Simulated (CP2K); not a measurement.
**MNDO run of C2H5FOSi (SMILES C=C[SiH](O)F)**

What is the energy change on altering one bond length of C2H5FOSi at MNDO? 

The results are computed with CP2K 2026.2.

2 further runs of the same task are left out: 2 set aside as unsound or not needed.

## (1) The system as given

The species is C2H5FOSi (10 atoms), meant as a singlet with charge 0. As SMILES, `C=C[SiH](O)F`. The coordinates come from a GFN2-xTB relaxation. This is one conformer, not always the lowest.

Bond lengths: C1–C2 1.325 Å, C2–Si3 1.880 Å, Si3–O4 1.616 Å, Si3–F5 1.618 Å, C1–H6 1.079 Å, C1–H7 1.079 Å, C2–H8 1.083 Å, Si3–H9 1.446 Å, O4–H10 0.954 Å. Some angles: C1–C2–Si3 124.8°, C2–Si3–O4 114.4°, C2–Si3–F5 105.3°, O4–Si3–F5 107.8°, C1–C2–H8 118.1°, Si3–C2–H8 117.1°, C2–C1–H6 121.6°, C2–C1–H7 122.7°, C2–Si3–H9 117.3°, O4–Si3–H9 104.0°.

## (2) Energy and forces at MNDO

Contents of molecule.xyz:

```xyz
10

C     -1.194410     0.476130     1.124380
C     -0.651600     0.719570    -0.059640
Si     0.567830    -0.412930    -0.933300
O      1.414770    -1.371620     0.053930
F      1.610080     0.576040    -1.677770
H     -0.955360    -0.415500     1.682350
H     -1.897050     1.148720     1.592430
H     -0.937230     1.628490    -0.575570
H      0.037720    -1.318020    -1.928400
H      2.005260    -1.030890     0.721590
```

Contents of calc.inp:

```
&FORCE_EVAL
 METHOD QS
 &DFT
  &QS
   METHOD MNDO
   EPS_DEFAULT 1.0E-10
   &SE
    &COULOMB
     CUTOFF [angstrom] 50
     RC_RANGE [angstrom] 0
    &END COULOMB
    &EXCHANGE
     CUTOFF [angstrom] 50
     RC_RANGE [angstrom] 0
    &END EXCHANGE
   &END SE
  &END QS
  &POISSON
   PERIODIC NONE
   POISSON_SOLVER ANALYTIC
  &END POISSON
  &SCF
   SCF_GUESS ATOMIC
   EPS_SCF 1.0E-06
   MAX_SCF 100
   &DIAGONALIZATION
    ALGORITHM STANDARD
   &END DIAGONALIZATION
   &MIXING
    METHOD DIRECT_P_MIXING
    ALPHA 0.4
   &END MIXING
  &END SCF
  &PRINT
   &MOMENTS
    PERIODIC F
    REFERENCE COM
    MAX_MOMENT 1
   &END MOMENTS
   &MO ON
    ENERGIES T
    OCCUPATION_NUMBERS T
    NDIGITS 6
    &EACH
     QS_SCF 0
    &END EACH
    ADD_LAST NUMERIC
   &END MO
   &HIRSHFELD OFF
   &END HIRSHFELD
  &END PRINT
 &END DFT
 &SUBSYS
  &CELL
   ABC 13.9 13 13.6
   PERIODIC NONE
  &END CELL
  &TOPOLOGY
   COORD_FILE_NAME molecule.xyz
   COORD_FILE_FORMAT XYZ
   &CENTER_COORDINATES
   &END CENTER_COORDINATES
  &END TOPOLOGY
 &END SUBSYS
 &PRINT
  &FORCES ON
  &END FORCES
 &END PRINT
&END FORCE_EVAL
&GLOBAL
 PROJECT_NAME calc
 RUN_TYPE ENERGY_FORCE
 PRINT_LEVEL MEDIUM
&END GLOBAL
```

Started as:

```console
$ OMP_NUM_THREADS=1 cp2k.psmp calc.inp > calc.out
```

The log of the run:

```text
CP2K| version string:                                       CP2K version 2026.2
[...]
 GLOBAL| Method name                                                        CP2K
[...]
 GLOBAL| Run type                                                   ENERGY_FORCE
[...]
                             - Atoms:                                         10
[...]
                             - Spherical basis functions:                     25
[...]
 Number of electrons:                                                         30
[...]
     1 P_Mix/Diag. 0.40E+00    0.0     0.70624582       -37.6718963919 -3.77E+01
[...]
    15 DIIS/Diag.  0.82E-07    0.0     0.00000012       -44.8043242282 -5.76E-12
  *** SCF run converged in    15 steps ***
  Core-core repulsion energy [eV]:                           2090.48449889922267
  Core Hamiltonian energy [eV]:                             -2017.83626802896742
  Two-electron integral energy [eV]:                        -2583.67179175415549
  Electronic energy [eV]:                                   -3309.67216390604517
  Total energy [eV]:                                        -1219.18766500682273
  Atomic reference energy [eV]:                              1212.14417050309498
  Heat of formation [kcal/mol]:                              -162.42685477598275
[...]
 SE_DIPOLE| Moment [Debye]          1.14516654      -0.23533239      -1.51193415
 SE_DIPOLE| Derivative [a.u.]       0.00000000       0.00000000       0.00000000
 ENERGY| Total FORCE_EVAL ( QS ) energy [hartree]            -44.804324228187824
 FORCES| Atomic forces [hartree/bohr]
 FORCES|   Atom     x               y               z               |f|
 FORCES|      1 -7.55925859E-04  1.76431812E-05  1.16987817E-03   1.39296451E-03
 FORCES|      2  3.09775806E-02 -3.02659300E-02 -2.46305730E-02   4.98227071E-02
 FORCES|      3 -4.13683258E-02  3.34605437E-02 -3.33137638E-02   6.27754189E-02
 FORCES|      4  3.28237230E-02  3.10931442E-03  3.76747398E-02   5.00644649E-02
 FORCES|      5 -4.32728680E-03 -1.08580947E-02  9.40421887E-03   1.50020987E-02
 FORCES|      6 -1.58234055E-03 -6.67732272E-03  9.59349575E-03   1.17951516E-02
 FORCES|      7 -6.18718928E-03  3.29203015E-03  6.55144697E-03   9.59376001E-03
 FORCES|      8  8.90876103E-04  4.52915326E-03 -6.05068137E-03   7.61036362E-03
 FORCES|      9  2.77749400E-03  1.61687851E-02  1.54799264E-02   2.25559794E-02
 FORCES|     10 -1.32486054E-02 -1.27761224E-02 -1.58786879E-02   2.43081792E-02
 FORCES| Sum     1.94289029E-16 -2.35922393E-16 -3.33066907E-16
 FORCES| Total atomic force                                       4.52041112E-16
[...]
```

It took 0.28 s on 1 thread of Arm Neoverse V1, shared host.

## (3) The distorted shape at the same level

Contents of molecule.xyz:

```xyz
10

C     -1.124122     0.408848     1.077559
C     -0.581312     0.652288    -0.106461
Si     0.638118    -0.480212    -0.980121
O      1.485058    -1.438902     0.007109
F      1.680368     0.508758    -1.724591
H     -0.885072    -0.482782     1.635529
H     -1.897050     1.148720     1.592430
H     -0.866942     1.561208    -0.622391
H      0.108008    -1.385302    -1.975221
H      2.075548    -1.098172     0.674769
```

Contents of calc.inp:

```
&GLOBAL
  PROJECT calc
  RUN_TYPE ENERGY_FORCE
  PRINT_LEVEL MEDIUM
&END GLOBAL
&FORCE_EVAL
  METHOD QUICKSTEP
  &DFT
    ! Quickstep
    &QS
      METHOD MNDO
      EPS_DEFAULT 1.0E-10
      &SE
        &COULOMB
          CUTOFF [angstrom] 50
          RC_RANGE [angstrom] 0
        &END COULOMB
        &EXCHANGE
          CUTOFF [angstrom] 50
          RC_RANGE [angstrom] 0
        &END EXCHANGE
      &END SE
    &END QS
    ! no periodic images
    &POISSON
      PERIODIC NONE
      POISSON_SOLVER ANALYTIC
    &END POISSON
    ! SCF settings
    &SCF
      SCF_GUESS ATOMIC
      EPS_SCF 1.0E-06
      MAX_SCF 100
      &DIAGONALIZATION
        ALGORITHM STANDARD
      &END DIAGONALIZATION
      &MIXING
        METHOD DIRECT_P_MIXING
        ALPHA 0.4
      &END MIXING
    &END SCF
    &PRINT
      &MOMENTS
        PERIODIC F
        REFERENCE COM
        MAX_MOMENT 1
      &END MOMENTS
      &MO ON
        ENERGIES T
        OCCUPATION_NUMBERS T
        NDIGITS 6
        &EACH
          QS_SCF 0
        &END EACH
        ADD_LAST NUMERIC
      &END MO
      &HIRSHFELD OFF
      &END HIRSHFELD
    &END PRINT
  &END DFT
  &SUBSYS
    ! vacuum box
    &CELL
      ABC 14 13 13.6
      PERIODIC NONE
    &END CELL
    &TOPOLOGY
      COORD_FILE_NAME molecule.xyz
      COORD_FILE_FORMAT XYZ
      &CENTER_COORDINATES
      &END CENTER_COORDINATES
    &END TOPOLOGY
  &END SUBSYS
  &PRINT
    &FORCES ON
    &END FORCES
  &END PRINT
&END FORCE_EVAL
```

Started as:

```console
$ OMP_NUM_THREADS=1 cp2k.psmp -i calc.inp -o calc.out
```

The log of the run:

```text
CP2K| version string:                                       CP2K version 2026.2
[...]
 GLOBAL| Method name                                                        CP2K
[...]
 GLOBAL| Run type                                                   ENERGY_FORCE
[...]
                             - Atoms:                                         10
[...]
                             - Spherical basis functions:                     25
[...]
 Number of electrons:                                                         30
[...]
     1 P_Mix/Diag. 0.40E+00    0.0     0.70567916       -37.7224518853 -3.77E+01
[...]
    15 DIIS/Diag.  0.89E-07    0.0     0.00000014       -44.7984022836 -5.94E-12
  *** SCF run converged in    15 steps ***
  Core-core repulsion energy [eV]:                           2085.06116156868347
  Core Hamiltonian energy [eV]:                             -2016.77945885443455
  Two-electron integral energy [eV]:                        -2574.61644682485758
  Electronic energy [eV]:                                   -3304.08768226686334
  Total energy [eV]:                                        -1219.02652069818009
  Atomic reference energy [eV]:                              1212.14417050309498
  Heat of formation [kcal/mol]:                              -158.71077844426469
[...]
 SE_DIPOLE| Moment [Debye]          1.13370480      -0.21250920      -1.51703924
 SE_DIPOLE| Derivative [a.u.]       0.00000000       0.00000000       0.00000000
 ENERGY| Total FORCE_EVAL ( QS ) energy [hartree]            -44.798402283552768
 FORCES| Atomic forces [hartree/bohr]
 FORCES|   Atom     x               y               z               |f|
 FORCES|      1 -4.03497708E-02  3.81172298E-02  2.72954875E-02   6.18552410E-02
 FORCES|      2  2.72024078E-02 -2.83670592E-02 -2.02581536E-02   4.42159906E-02
 FORCES|      3 -4.13714101E-02  3.35019002E-02 -3.33128224E-02   6.27990050E-02
 FORCES|      4  3.27749821E-02  3.12441336E-03  3.77235974E-02   5.00702628E-02
 FORCES|      5 -4.36445369E-03 -1.08787161E-02  9.42984868E-03   1.50438348E-02
 FORCES|      6 -4.07391688E-03 -3.41698652E-03  1.02876773E-02   1.15805397E-02
 FORCES|      7  3.96760484E-02 -3.98697994E-02 -2.47499687E-02   6.14520192E-02
 FORCES|      8  9.53378688E-04  4.40262800E-03 -6.01456911E-03   7.51445978E-03
 FORCES|      9  2.77473106E-03  1.61669528E-02  1.54889081E-02   2.25604913E-02
 FORCES|     10 -1.32219966E-02 -1.27805628E-02 -1.58900052E-02   2.43034205E-02
 FORCES| Sum     8.04911693E-16 -3.40005801E-16 -1.60982339E-15
 FORCES| Total atomic force                                       1.83167085E-15
[...]
```

Wall time 0.28 s (1 thread of Arm Neoverse V1, shared host).

## (4) Results

At MNDO:

| quantity | value |
| --- | --- |
| first shape: total energy | -44.80432 Eh |
| first shape: dipole moment | 1.91 D |
| first shape: HOMO energy | -10.63 eV |
| first shape: heat of formation at this unrelaxed shape | -162.4 kcal/mol |
| first shape: largest force on an atom | 3.228 eV/Å |
| distorted shape: total energy | -44.79840 Eh |
| distorted shape: dipole moment | 1.91 D |
| distorted shape: HOMO energy | -10.62 eV |
| distorted shape: heat of formation at this unrelaxed shape | -158.7 kcal/mol |
| distorted shape: largest force on an atom | 3.229 eV/Å |
| energy change with the C1–H7 bond stretched from 1.079 to 1.187 Å | 0.161 eV |

**Reading.** With the C1–H7 bond stretched from 1.079 to 1.187 Å the energy rises by 0.16 eV (15.5 kJ/mol). The first shape isn't relaxed at this level, so the change isn't measured from a minimum. The largest force (first shape) is 3.23 eV/Å: the shape isn't a stationary point for this species at this level.
